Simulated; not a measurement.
# Mg3SnN2: one candidate of a structure search, part 2 of 4

Where does this trial cell of Mg3SnN2 go when cell and atoms are let free?

DFT PBE, scalar-relativistic, plane waves, PAW.

### 3 Rough relaxation on the coarse mesh

Changes to input.yaml since step 2:

```diff
@@ -25 +25,6 @@
   eigenvalues: true
+relax:
+  adjacent_minimum: "off"
+  f_tol: 0.04
+  max_steps: 70
+  cell: { stress_tol: 0.4 }
```

Command:

```bash
$ dft run input.yaml --threads 1 --pin off --max-ram 2560MiB --backend cpu --events-out ev --progress --plain --runs-dir out
```

Output:

```text
Warning: RAYON_NUM_THREADS=1 ignored (pool sized by the plan → 1); use --threads N
Engine: dft, x86_64-unknown-linux-gnu
Pseudopotentials: kind: paw
Pseudopotential: Mg, paw, valence charge 10, recommended cutoff 420 eV (normal), Mg.paw
Pseudopotential: Sn, paw, valence charge 14, recommended cutoff 420 eV (normal), Sn.paw
Pseudopotential: N, paw, valence charge 5, recommended cutoff 420 eV (normal), N.paw
Functional definition: PBE
  parameter kappa = 0.804
  parameter beta = 0.06672455060314922
  exchange = pbe_x(kappa = kappa, mu = beta*pi^2/3)
  correlation = pbe_c(beta = beta)
Crystal: 6 atoms, lattice volume = 111.472 Å³
Basis set: ecut = 420 eV, 2163 PW (Γ), exchange–correlation on 64×64×90 points (8 copies of the dense FFT grid, shifted against one another)
Bands: 33, of which v1, the nominal top of the filled ones, is band 27 counted from 1 (26 counted from 0)
Symmetry: 24 space group operations
Space group: P6/mmm (ITA 191), of the structure as read, at distance tolerance 4.8e-5 Å
k-points: 21 of 144
Non-local potential: Mg, projectors of the file, l = 0: 3, l = 1: 2, l = 2: 1
Non-local potential: Sn, projectors of the file, l = 0: 2, l = 1: 2, l = 2: 2, l = 3: 2
Non-local potential: N, projectors of the file, l = 0: 2, l = 1: 2, l = 2: 1
PAW form: soft (Blöchl's): semilocal exchange-correlation on the pseudo side does not see the compensation charge
PAW one-centre angular grid: Mg, 110 points (default); XC on 64 Gauss nodes
PAW one-centre angular grid: Sn, 590 points (default); XC on 64 Gauss nodes
PAW one-centre angular grid: N, 110 points (default); XC on 64 Gauss nodes
Initial density: superposition of atomic densities (neutral atoms: chi_scale 0, normalization atom), corrected by the library's trained network
Initial wavefunctions: pseudopotential atomic-orbital guess
Functional: x = pbe(κ = 0.804, μ = 0.2195149727645171), c = pbe(β = 0.06672455060314922)
SCF iter   1: F=—  HF=-12539.620794 eV  |F-HF|=—  |Δ(HF+E_count)|=         —  Δρ=1.13e-2  dr2=2.87e-1  ethr=1.77e-3  ⟨swp⟩=10.6  Hψ=3632  notcnv=0
preconditioner: auto → Resta (q_TF=auto, 2.418 Å⁻¹)  ε∞=4.5  [insulator: Δε(μ)=0.180 eV  Ē_g=8.410 eV  σ=0.100 eV  W_gap=0.70  n_scr=22 (ndim 8)  ℏωp=15.7 eV  f_vac=0.277  D(μ)=0.31/eV (n_scr^D=0)  ε∞_Penn≈4.5  vacuum switching on, ρ_ref=5.1e-3 e/Å³]
SCF iter   2: F=—  HF=-12539.578729 eV  |F-HF|=—  |Δ(HF+E_count)|=   4.21e-2  Δρ=7.30e-3  dr2=7.73e-2  ethr=5.32e-4  ⟨swp⟩=2.0  Hψ=1061  notcnv=0  defer=21
SCF iter   3: F=—  HF=-12539.570183 eV  |F-HF|=—  |Δ(HF+E_count)|=   8.55e-3  Δρ=3.64e-3  dr2=3.79e-2  ethr=1.43e-4  ⟨swp⟩=2.0  Hψ=959  notcnv=0  defer=21
SCF iter   4: F=—  HF=-12539.561532 eV  |F-HF|=—  |Δ(HF+E_count)|=   8.65e-3  Δρ=8.25e-4  dr2=1.11e-3  ethr=7.02e-5  ⟨swp⟩=2.0  Hψ=797  notcnv=0  defer=21
SCF iter   5: F=—  HF=-12539.561479 eV  |F-HF|=—  |Δ(HF+E_count)|=   5.34e-5  Δρ=2.30e-4  dr2=1.02e-4  ethr=2.06e-6  ⟨swp⟩=2.0  Hψ=1010  notcnv=0  defer=21
SCF iter   6: F=—  HF=-12539.561510 eV  |F-HF|=—  |Δ(HF+E_count)|=   3.13e-5  Δρ=4.84e-5  dr2=4.81e-6  ethr=1.88e-7  ⟨swp⟩=2.0  Hψ=854  notcnv=0  defer=21
SCF iter   7: F=—  HF=-12539.561355 eV  |F-HF|=—  |Δ(HF+E_count)|=   1.56e-4  Δρ=2.16e-5  dr2=7.04e-7  ethr=8.91e-9  ⟨swp⟩=2.0  Hψ=1014  notcnv=0  defer=21
SCF iter   8: F=-12539.561355 eV  HF=-12539.561355 eV  |F-HF|=5.56e-9  |Δ(HF+E_count)|=   4.42e-7  Δρ=5.25e-6  dr2=2.71e-8  ethr=1.85e-10  ⟨swp⟩=11.1  Hψ=3465  notcnv=0
SCF 1 converged in 8 iterations: F = -12539.561355 eV  dr2 = 2.71e-8
relax step   1: F+E_penalty+E_count = -12539.56135499 eV  Δ(F+E_penalty+E_count) = +0.000e0 eV  max|allowed force component| = 5.623e0 eV/Å  Δτ_max = 0.0000 Å  P = +69.058 GPa  Ω = 111.472 Å³  (8 SCF iters, dr2 threshold 1.00e-7 eV, accepted)
[... from here on, the SCF cycles and remarks between the steps are left out ...]
relax step   2: F+E_penalty+E_count = -12545.29432461 eV  Δ(F+E_penalty+E_count) = -5.733e0 eV  max|allowed force component| = 2.495e0 eV/Å  Δτ_max = 0.0598 Å  P = +43.141 GPa  Ω = 124.035 Å³  energy of the carried Pulay correction = -1.680e-2 eV  (8 SCF iters, dr2 threshold 6.00e-7 eV, accepted)
relax step   3: F+E_penalty+E_count = -12548.94195930 eV  Δ(F+E_penalty+E_count) = -3.648e0 eV  max|allowed force component| = 1.110e0 eV/Å  Δτ_max = 0.0327 Å  P = +26.932 GPa  Ω = 136.776 Å³  energy of the carried Pulay correction = -3.212e-2 eV  (7 SCF iters, dr2 threshold 6.00e-7 eV, accepted)
relax step   4: F+E_penalty+E_count = -12551.29501753 eV  Δ(F+E_penalty+E_count) = -2.353e0 eV  max|allowed force component| = 3.475e-1 eV/Å  Δτ_max = 0.0219 Å  P = +15.861 GPa  Ω = 149.794 Å³  energy of the carried Pulay correction = -4.624e-2 eV  (8 SCF iters, dr2 threshold 6.00e-7 eV, accepted)
relax step   5: F+E_penalty+E_count = -12552.69502460 eV  Δ(F+E_penalty+E_count) = -1.400e0 eV  max|allowed force component| = 2.942e-3 eV/Å  Δτ_max = 0.0132 Å  P = +7.978 GPa  Ω = 162.902 Å³  energy of the carried Pulay correction = -5.914e-2 eV  (8 SCF iters, dr2 threshold 6.00e-7 eV, accepted)
relax step   6: F+E_penalty+E_count = -12553.33462616 eV  Δ(F+E_penalty+E_count) = -6.396e-1 eV  max|allowed force component| = 3.502e-2 eV/Å  Δτ_max = 0.0180 Å  P = +2.026 GPa  Ω = 175.020 Å³  energy of the carried Pulay correction = -7.005e-2 eV  (8 SCF iters, dr2 threshold 6.00e-7 eV, accepted)
relax step   7: F+E_penalty+E_count = -12553.41195605 eV  Δ(F+E_penalty+E_count) = -7.733e-2 eV  max|allowed force component| = 1.391e-1 eV/Å  Δτ_max = 0.0394 Å  P = +0.117 GPa  Ω = 177.047 Å³  energy of the carried Pulay correction = -7.179e-2 eV  (6 SCF iters, dr2 threshold 6.00e-7 eV, accepted)
relax step   8: F+E_penalty+E_count = -12553.42197225 eV  Δ(F+E_penalty+E_count) = -1.002e-2 eV  max|allowed force component| = 2.505e-1 eV/Å  Δτ_max = 0.0393 Å  P = +0.147 GPa  Ω = 174.514 Å³  energy of the carried Pulay correction = -6.961e-2 eV  (6 SCF iters, dr2 threshold 6.00e-7 eV, accepted)
relax step   9: F+E_penalty+E_count = -12553.89650424 eV  Δ(F+E_penalty+E_count) = -4.745e-1 eV  max|allowed force component| = 3.996e0 eV/Å  Δτ_max = 0.1276 Å  P = -1.168 GPa  Ω = 166.829 Å³  energy of the carried Pulay correction = -6.278e-2 eV  (6 SCF iters, dr2 threshold 6.00e-7 eV, accepted)
relax step  10: F+E_penalty+E_count = -12556.49924548 eV  Δ(F+E_penalty+E_count) = -2.603e0 eV  max|allowed force component| = 9.309e0 eV/Å  Δτ_max = 0.1951 Å  P = -1.826 GPa  Ω = 159.311 Å³  energy of the carried Pulay correction = -5.573e-2 eV  (7 SCF iters, dr2 threshold 6.00e-7 eV, accepted)
relax step  11: F+E_penalty+E_count = -12559.01394503 eV  Δ(F+E_penalty+E_count) = -2.515e0 eV  max|allowed force component| = 7.802e-1 eV/Å  Δτ_max = 0.1947 Å  P = +3.597 GPa  Ω = 155.362 Å³  energy of the carried Pulay correction = -5.187e-2 eV  (8 SCF iters, dr2 threshold 6.00e-7 eV, accepted)
relax step  12: F+E_penalty+E_count = -12559.35277886 eV  Δ(F+E_penalty+E_count) = -3.388e-1 eV  max|allowed force component| = 1.684e0 eV/Å  Δτ_max = 0.0204 Å  P = +0.309 GPa  Ω = 163.979 Å³  energy of the carried Pulay correction = -6.015e-2 eV  (7 SCF iters, dr2 threshold 6.00e-7 eV, accepted)
relax step  13: F+E_penalty+E_count = -12559.11125841 eV  Δ(F+E_penalty+E_count) = +2.415e-1 eV  max|allowed force component| = 1.135e1 eV/Å  Δτ_max = 0.0901 Å  P = +4.656 GPa  Ω = 171.511 Å³  energy of the carried Pulay correction = -6.699e-2 eV  (7 SCF iters, dr2 threshold 6.00e-7 eV, rejected (line search))
relax step  14: F+E_penalty+E_count = -12559.45067723 eV  Δ(F+E_penalty+E_count) = -9.790e-2 eV  max|allowed force component| = 1.146e0 eV/Å  Δτ_max = 0.0226 Å  P = +0.293 GPa  Ω = 167.519 Å³  energy of the carried Pulay correction = -6.341e-2 eV  (9 SCF iters, accepted)
relax step  15: F+E_penalty+E_count = -12559.52122368 eV  Δ(F+E_penalty+E_count) = -7.055e-2 eV  max|allowed force component| = 1.822e-1 eV/Å  Δτ_max = 0.0257 Å  P = +0.614 GPa  Ω = 171.379 Å³  energy of the carried Pulay correction = -6.687e-2 eV  (6 SCF iters, dr2 threshold 6.00e-7 eV, accepted)
relax step  16: F+E_penalty+E_count = -12559.59843901 eV  Δ(F+E_penalty+E_count) = -7.722e-2 eV  max|allowed force component| = 1.147e0 eV/Å  Δτ_max = 0.0301 Å  P = +1.292 GPa  Ω = 176.461 Å³  energy of the carried Pulay correction = -7.129e-2 eV  (6 SCF iters, dr2 threshold 6.00e-7 eV, accepted)
relax step  17: F+E_penalty+E_count = -12559.69403588 eV  Δ(F+E_penalty+E_count) = -9.560e-2 eV  max|allowed force component| = 1.609e0 eV/Å  Δτ_max = 0.0306 Å  P = +0.905 GPa  Ω = 185.106 Å³  energy of the carried Pulay correction = -7.848e-2 eV  (7 SCF iters, dr2 threshold 6.00e-7 eV, accepted)
relax step  18: F+E_penalty+E_count = -12559.79917877 eV  Δ(F+E_penalty+E_count) = -1.051e-1 eV  max|allowed force component| = 3.026e-1 eV/Å  Δτ_max = 0.0190 Å  P = +0.176 GPa  Ω = 191.607 Å³  energy of the carried Pulay correction = -8.362e-2 eV  (7 SCF iters, dr2 threshold 6.00e-7 eV, accepted)
relax step  19: F+E_penalty+E_count = -12559.82969609 eV  Δ(F+E_penalty+E_count) = -3.052e-2 eV  max|allowed force component| = 3.466e0 eV/Å  Δτ_max = 0.0348 Å  P = +1.059 GPa  Ω = 197.401 Å³  energy of the carried Pulay correction = -8.804e-2 eV  (7 SCF iters, dr2 threshold 6.00e-7 eV, accepted)
relax step  20: F+E_penalty+E_count = -12559.87208232 eV  Δ(F+E_penalty+E_count) = -4.239e-2 eV  max|allowed force component| = 2.554e-1 eV/Å  Δτ_max = 0.0025 Å  P = -0.102 GPa  Ω = 199.655 Å³  energy of the carried Pulay correction = -8.971e-2 eV  (6 SCF iters, dr2 threshold 6.00e-7 eV, accepted)
relax step  21: F+E_penalty+E_count = -12559.87340386 eV  Δ(F+E_penalty+E_count) = -1.322e-3 eV  max|allowed force component| = 7.401e-2 eV/Å  Δτ_max = 0.0017 Å  P = +0.017 GPa  Ω = 198.933 Å³  energy of the carried Pulay correction = -8.918e-2 eV  (4 SCF iters, dr2 threshold 6.00e-7 eV, accepted)
relax step  22: F+E_penalty+E_count = -12559.87322629 eV  Δ(F+E_penalty+E_count) = +1.776e-4 eV  max|allowed force component| = 2.588e-2 eV/Å  Δτ_max = 0.0006 Å  P = -0.026 GPa  Ω = 199.203 Å³  energy of the carried Pulay correction = -8.938e-2 eV  (4 SCF iters, dr2 threshold 3.42e-7 eV, accepted)
relax step  23: F+E_penalty+E_count = -12560.96768853 eV  Δ(F+E_penalty+E_count) = -1.094e0 eV  max|allowed force component| = 3.155e-2 eV/Å  Δτ_max = 0.0000 Å  P = +5.107 GPa  Ω = 199.203 Å³  stress off target by 5.85e0 GPa  SCF on the basis re-selected at this cell (its energy is not comparable with the rows above)  (8 SCF iters)
relax step  24: F+E_penalty+E_count = -12561.43982723 eV  Δ(F+E_penalty+E_count) = -4.721e-1 eV  max|allowed force component| = 1.282e0 eV/Å  Δτ_max = 0.0153 Å  P = +2.107 GPa  Ω = 221.390 Å³  energy of the carried Pulay correction = -1.917e-2 eV  (8 SCF iters, dr2 threshold 6.00e-7 eV, accepted)
relax step  25: F+E_penalty+E_count = -12561.61077027 eV  Δ(F+E_penalty+E_count) = -1.709e-1 eV  max|allowed force component| = 1.380e0 eV/Å  Δτ_max = 0.0254 Å  P = +1.466 GPa  Ω = 238.553 Å³  energy of the carried Pulay correction = -3.965e-2 eV  (8 SCF iters, dr2 threshold 6.00e-7 eV, accepted)
relax step  26: F+E_penalty+E_count = -12561.67237241 eV  Δ(F+E_penalty+E_count) = -6.160e-2 eV  max|allowed force component| = 4.510e-1 eV/Å  Δτ_max = 0.0141 Å  P = +0.189 GPa  Ω = 256.097 Å³  energy of the carried Pulay correction = -5.810e-2 eV  (8 SCF iters, dr2 threshold 6.00e-7 eV, accepted)
relax step  27: F+E_penalty+E_count = -12561.67506032 eV  Δ(F+E_penalty+E_count) = -2.688e-3 eV  max|allowed force component| = 2.683e-3 eV/Å  Δτ_max = 0.0048 Å  P = -0.091 GPa  Ω = 260.103 Å³  energy of the carried Pulay correction = -6.178e-2 eV  (6 SCF iters, dr2 threshold 6.00e-7 eV, accepted)
relax step  28: F+E_penalty+E_count = -12561.80418569 eV  Δ(F+E_penalty+E_count) = -1.291e-1 eV  max|allowed force component| = 1.429e-1 eV/Å  Δτ_max = 0.0000 Å  P = +0.441 GPa  Ω = 260.103 Å³  stress off target by 1.07e0 GPa  SCF on the basis re-selected at this cell (its energy is not comparable with the rows above)  (8 SCF iters)
relax step  29: F+E_penalty+E_count = -12561.84808842 eV  Δ(F+E_penalty+E_count) = -4.390e-2 eV  max|allowed force component| = 6.415e-1 eV/Å  Δτ_max = 0.0162 Å  P = +0.379 GPa  Ω = 269.817 Å³  energy of the carried Pulay correction = -4.160e-3 eV  (6 SCF iters, dr2 threshold 6.00e-7 eV, accepted)
relax step  30: F+E_penalty+E_count = -12561.87669784 eV  Δ(F+E_penalty+E_count) = -2.861e-2 eV  max|allowed force component| = 5.731e-2 eV/Å  Δτ_max = 0.0124 Å  P = +0.162 GPa  Ω = 278.475 Å³  energy of the carried Pulay correction = -8.970e-3 eV  (6 SCF iters, dr2 threshold 6.00e-7 eV, accepted)
relax step  31: F+E_penalty+E_count = -12561.88300408 eV  Δ(F+E_penalty+E_count) = -6.306e-3 eV  max|allowed force component| = 6.120e-1 eV/Å  Δτ_max = 0.0144 Å  P = +0.171 GPa  Ω = 287.624 Å³  energy of the carried Pulay correction = -1.563e-2 eV  (6 SCF iters, dr2 threshold 4.60e-7 eV, accepted)
relax step  32: F+E_penalty+E_count = -12561.88268256 eV  Δ(F+E_penalty+E_count) = +3.215e-4 eV  max|allowed force component| = 2.914e-1 eV/Å  Δτ_max = 0.0012 Å  P = -0.030 GPa  Ω = 289.795 Å³  energy of the carried Pulay correction = -1.743e-2 eV  (5 SCF iters, dr2 threshold 6.00e-7 eV, accepted)
relax step  33: F+E_penalty+E_count = -12561.88290495 eV  Δ(F+E_penalty+E_count) = -2.224e-4 eV  max|allowed force component| = 7.382e-3 eV/Å  Δτ_max = 0.0003 Å  P = +0.015 GPa  Ω = 289.955 Å³  energy of the carried Pulay correction = -1.763e-2 eV  (4 SCF iters, dr2 threshold 6.00e-7 eV, accepted)
relax step  34: F+E_penalty+E_count = -12561.92361940 eV  Δ(F+E_penalty+E_count) = -4.071e-2 eV  max|allowed force component| = 8.085e-2 eV/Å  Δτ_max = 0.0000 Å  P = +0.125 GPa  Ω = 289.955 Å³  stress off target by 3.91e-1 GPa  SCF on the basis re-selected at this cell (its energy is not comparable with the rows above)  (6 SCF iters)
relax step  35: F+E_penalty+E_count = -12561.92099626 eV  Δ(F+E_penalty+E_count) = +2.623e-3 eV  max|allowed force component| = 8.483e-1 eV/Å  Δτ_max = 0.0023 Å  P = -0.064 GPa  Ω = 289.955 Å³  (5 SCF iters, dr2 threshold 4.09e-7 eV, rejected (line search))
relax step  36: F+E_penalty+E_count = -12561.92363964 eV  Δ(F+E_penalty+E_count) = -2.024e-5 eV  max|allowed force component| = 2.915e-2 eV/Å  Δτ_max = 0.0003 Å  P = +0.103 GPa  Ω = 289.955 Å³  (6 SCF iters, accepted)
relax step  37: F+E_penalty+E_count = -12561.93129218 eV  Δ(F+E_penalty+E_count) = -7.653e-3 eV  max|allowed force component| = 3.481e-2 eV/Å  Δτ_max = 0.0062 Å  P = +0.106 GPa  Ω = 294.329 Å³  energy of the carried Pulay correction = -1.514e-3 eV  (9 SCF iters, accepted)
relax step  38: F+E_penalty+E_count = -12561.93812856 eV  Δ(F+E_penalty+E_count) = -6.836e-3 eV  max|allowed force component| = 1.503e-1 eV/Å  Δτ_max = 0.0090 Å  P = +0.093 GPa  Ω = 301.454 Å³  energy of the carried Pulay correction = -4.503e-3 eV  (9 SCF iters, accepted)
relax step  39: F+E_penalty+E_count = -12561.93882907 eV  Δ(F+E_penalty+E_count) = -7.005e-4 eV  max|allowed force component| = 2.525e-1 eV/Å  Δτ_max = 0.0113 Å  P = +0.061 GPa  Ω = 311.035 Å³  energy of the carried Pulay correction = -9.561e-3 eV  (7 SCF iters, dr2 threshold 6.00e-7 eV, accepted)
relax step  40: F+E_penalty+E_count = -12561.93847287 eV  Δ(F+E_penalty+E_count) = +3.562e-4 eV  max|allowed force component| = 1.994e-4 eV/Å  Δτ_max = 0.0006 Å  P = +0.004 GPa  Ω = 312.163 Å³  energy of the carried Pulay correction = -1.025e-2 eV  (5 SCF iters, dr2 threshold 6.00e-7 eV, accepted)
relax step  41: F+E_penalty+E_count = -12561.93815938 eV  Δ(F+E_penalty+E_count) = +3.135e-4 eV  max|allowed force component| = 4.407e-3 eV/Å  Δτ_max = 0.0006 Å  P = +0.001 GPa  Ω = 312.684 Å³  energy of the carried Pulay correction = -1.057e-2 eV  (7 SCF iters, accepted)
relax step  42: F+E_penalty+E_count = -12561.95597325 eV  Δ(F+E_penalty+E_count) = -1.781e-2 eV  max|allowed force component| = 3.751e-2 eV/Å  Δτ_max = 0.0000 Å  P = +0.039 GPa  Ω = 312.684 Å³  stress off target by 1.55e-1 GPa  SCF on the basis re-selected at this cell (its energy is not comparable with the rows above)  (5 SCF iters)
basis re-selected at this cell: Δ(F+E_penalty+E_count) = -1.781e-2 eV, ΔP = +0.039 GPa vs the last step (what re-selecting the basis moved, of the pressure what is left beyond the Pulay correction that the steps carried, after the strain that the cell walked since its last selection, with what the two solves' SCF thresholds leave and, on support functions, any second-order correction that the steps lacked; it is no measure of the basis error at this ecutwfc). The dense FFT grid was sized anew with the basis: this SCF ran on 40×40×72 points, the steps before it on 40×40×64, so part of this shift can come from that change (see relax.cell in the input reference). This SCF's stress stands 1.55e-1 GPa from its target on what of the cell is left free (relax.cell.stress_tol is 4.00e-1 GPa) and its largest allowed force component is 3.75e-2 eV/Å (relax.f_tol is 4.00e-2 eV/Å): within both
SCF converged after 5 iterations
Free energy (F): -12561.955973 eV
Harris-Foulkes:  -12561.955973 eV  (|F-HF|=1.13e-9)
Internal energy: -12561.932724 eV  (E = F + TS)
E sigma→0 (E₀):  -12561.944349 eV
Entropy (-TS):   -0.023249 eV (-3.875 meV/atom)
Fermi energy:    -0.051948 eV
--- Per-component energies (eV) ---
  E_band       = -1572.873912
  E_kinetic    = 660.045545
  E_local      = -11418.032504  (includes V_loc(G=0)·N_el)
  E_nonlocal   = 351.109689
  E_hartree    = 4831.019899
  E_xc         = -580.357054
  E_vxc        = -348.195535  (∫ρ·V_xc dr)
  E_paw        = -5269.140949  (= ΣΔE_a)
  E_vpaw       = -479.839331  (= ΣTr[D̂ρ^β])
  E_aug_tail   = 0.000163  (compensation charges beyond the density's cutoff)
  E_ewald      = -1136.577514
  E_smearing   = -0.023249  (= −TS)
  E_closure    = -0.000000  (closes the sum)
  Σ components = -12561.955973   (vs F -12561.955973, Δ=0.00e0)
--- Forces (eV/Å), atoms counted from 1 ---
  atom   1  Mg     0.00000000     0.00000000     0.00000000
  atom   2  Mg     0.00000000     0.00000000     0.00000000
  atom   3  Mg     0.00000000    -0.00000000     0.00000000
  atom   4  Sn     0.00000000     0.00000000     0.00000000
  atom   5  N      0.00000000     0.00000000     0.03750931
  atom   6  N     -0.00000000    -0.00000000    -0.03750931
  max |Σ_I F_I| component: 7.23e-20 eV/Å
--- Stress (GPa, compression-positive) ---
       -0.018116      -0.000000       0.000000
        0.000000      -0.018116      -0.000000
        0.000000      -0.000000       0.154524
  P = ⅓ Tr σ = 0.0394 GPa (0.394 kbar)
--- Band table (eV; the first three rows and the last of 21) ---
  k-point 0: bands = ["-76.0387", "-76.0349", "-76.0349", "-42.8427", "-42.8378", "-42.8378", "-42.7854", "-42.7854", "-42.7837", "-42.7649", "-42.7395", "-42.7395", "-24.0518", "-20.8828", "-20.8828", "-20.8490", "-20.8388", "-20.8388", "-9.3988", "-7.4763", "-7.4763", "-7.4426", "-6.1287", "-1.8546", "-1.5831", "-1.5831", "-0.9235", "-0.1132", "1.0812", "1.0812", "2.1228", "2.1228", "2.9178"]
[... 3 lines left out ...]
--- Relaxed structure (38 steps of the walk, 36 accepted, 4 SCFs on fresh bases) ---
  F+E_penalty+E_count = -12561.95597325 eV   max|allowed force component| = 3.751e-2 eV/Å   (the final SCF, on the basis selected at the relaxed cell)
  cell:  # Å, volume = 312.6844 Å³
    - [5.960981758684618, 4.024678292267096e-33, 1.029448656907109e-31]
    - [-2.980490879342309, 5.162361634516519, -9.736585406775768e-32]
    - [1.4611592441670957e-31, -7.521642041360816e-32, 10.16108218538145]
  atoms:
    - { symbol: Mg, position: [0.5, 6.424327367459097e-34, 0.5] }
    - { symbol: Mg, position: [-8.613489186896363e-33, 0.5, 0.5] }
    - { symbol: Mg, position: [0.5, 0.5, 0.5] }
    - { symbol: Sn, position: [-9.797574908727094e-34, 2.539180856636425e-34, 0.5] }
    - { symbol: N, position: [-1.6225619591424824e-32, -9.285637657756639e-33, 0.05423099136359278] }
    - { symbol: N, position: [1.815169155652893e-32, 9.841168062959322e-33, 0.9457690086364074] }
```

Wall time 5.5 min (1 thread of Intel Xeon Platinum 8259CL at 2.50GHz (Skylake/Cascade Lake), shared host); peak memory 0.63 GiB.

Step by step:

| step | energy from step 1 (eV/cell) | largest force component (eV/Å) | pressure (GPa) | volume (Å³) |
| --- | --- | --- | --- | --- |
| 1 | 0.0000 | 5.6230 | 69.06 | 111.47 |
| 2 | -5.7330 | 2.4947 | 43.14 | 124.04 |
| 3 | -9.3806 | 1.1098 | 26.93 | 136.78 |
| 4 | -11.7337 | 0.3475 | 15.86 | 149.79 |
| 5 | -13.1337 | 0.0029 | 7.98 | 162.90 |
| 6 | -13.7733 | 0.0350 | 2.03 | 175.02 |
| 7 | -13.8506 | 0.1391 | 0.12 | 177.05 |
| 8 | -13.8606 | 0.2505 | 0.15 | 174.51 |
| 9 | -14.3351 | 3.9959 | -1.17 | 166.83 |
| 10 | -16.9379 | 9.3085 | -1.83 | 159.31 |
| 11 | -19.4526 | 0.7802 | 3.60 | 155.36 |
| 12 | -19.7914 | 1.6835 | 0.31 | 163.98 |
| 13 | -19.5499 | 11.3485 | 4.66 | 171.51 |
| 14 | -19.8893 | 1.1465 | 0.29 | 167.52 |
| 15 | -19.9599 | 0.1822 | 0.61 | 171.38 |
| 16 | -20.0371 | 1.1472 | 1.29 | 176.46 |
| 17 | -20.1327 | 1.6091 | 0.90 | 185.11 |
| 18 | -20.2378 | 0.3026 | 0.18 | 191.61 |
| 19 | -20.2683 | 3.4663 | 1.06 | 197.40 |
| 20 | -20.3107 | 0.2554 | -0.10 | 199.65 |
| 21 | -20.3120 | 0.0740 | 0.02 | 198.93 |
| 22 | -20.3119 | 0.0259 | -0.03 | 199.20 |
| 23 | -21.4063 | 0.0316 | 5.11 | 199.20 |
| 24 | -21.8785 | 1.2820 | 2.11 | 221.39 |
| 25 | -22.0494 | 1.3800 | 1.47 | 238.55 |
| 26 | -22.1110 | 0.4510 | 0.19 | 256.10 |
| 27 | -22.1137 | 0.0027 | -0.09 | 260.10 |
| 28 | -22.2428 | 0.1429 | 0.44 | 260.10 |
| 29 | -22.2867 | 0.6415 | 0.38 | 269.82 |
| 30 | -22.3153 | 0.0573 | 0.16 | 278.47 |
| 31 | -22.3216 | 0.6120 | 0.17 | 287.62 |
| 32 | -22.3213 | 0.2914 | -0.03 | 289.79 |
| 33 | -22.3216 | 0.0074 | 0.01 | 289.96 |
| 34 | -22.3623 | 0.0808 | 0.13 | 289.96 |
| 35 | -22.3596 | 0.8483 | -0.06 | 289.96 |
| 36 | -22.3623 | 0.0292 | 0.10 | 289.96 |
| 37 | -22.3699 | 0.0348 | 0.11 | 294.33 |
| 38 | -22.3768 | 0.1503 | 0.09 | 301.45 |
| 39 | -22.3775 | 0.2525 | 0.06 | 311.03 |
| 40 | -22.3771 | 0.0002 | 0.00 | 312.16 |
| 41 | -22.3768 | 0.0044 | 0.00 | 312.68 |
| 42 | -22.3946 | 0.0375 | 0.04 | 312.68 |

Step 1 is the start. Steps 23, 28, 34, 42 each repeat the geometry before them on a plane-wave basis chosen anew, so the energy can jump there without any move. Steps 13, 35 were tried and not accepted.

|  | before | after | change |
| --- | --- | --- | --- |
| a (Å) | 4.493 | 5.961 | +32.7 % |
| b (Å) | 4.493 | 5.961 | +32.7 % |
| c (Å) | 6.377 | 10.161 | +59.3 % |
| volume (Å³/atom) | 18.58 | 52.11 | +180.5 % |
| shortest distance (Å) | 1.790 | 1.102 | -38.4 % |
| space group (0.01 Å) | P6/mmm | P6/mmm | same |

The run keeps the 24 symmetry operations of the start, so it could not have lowered the symmetry.

(Part 2 of 4 ends here.)
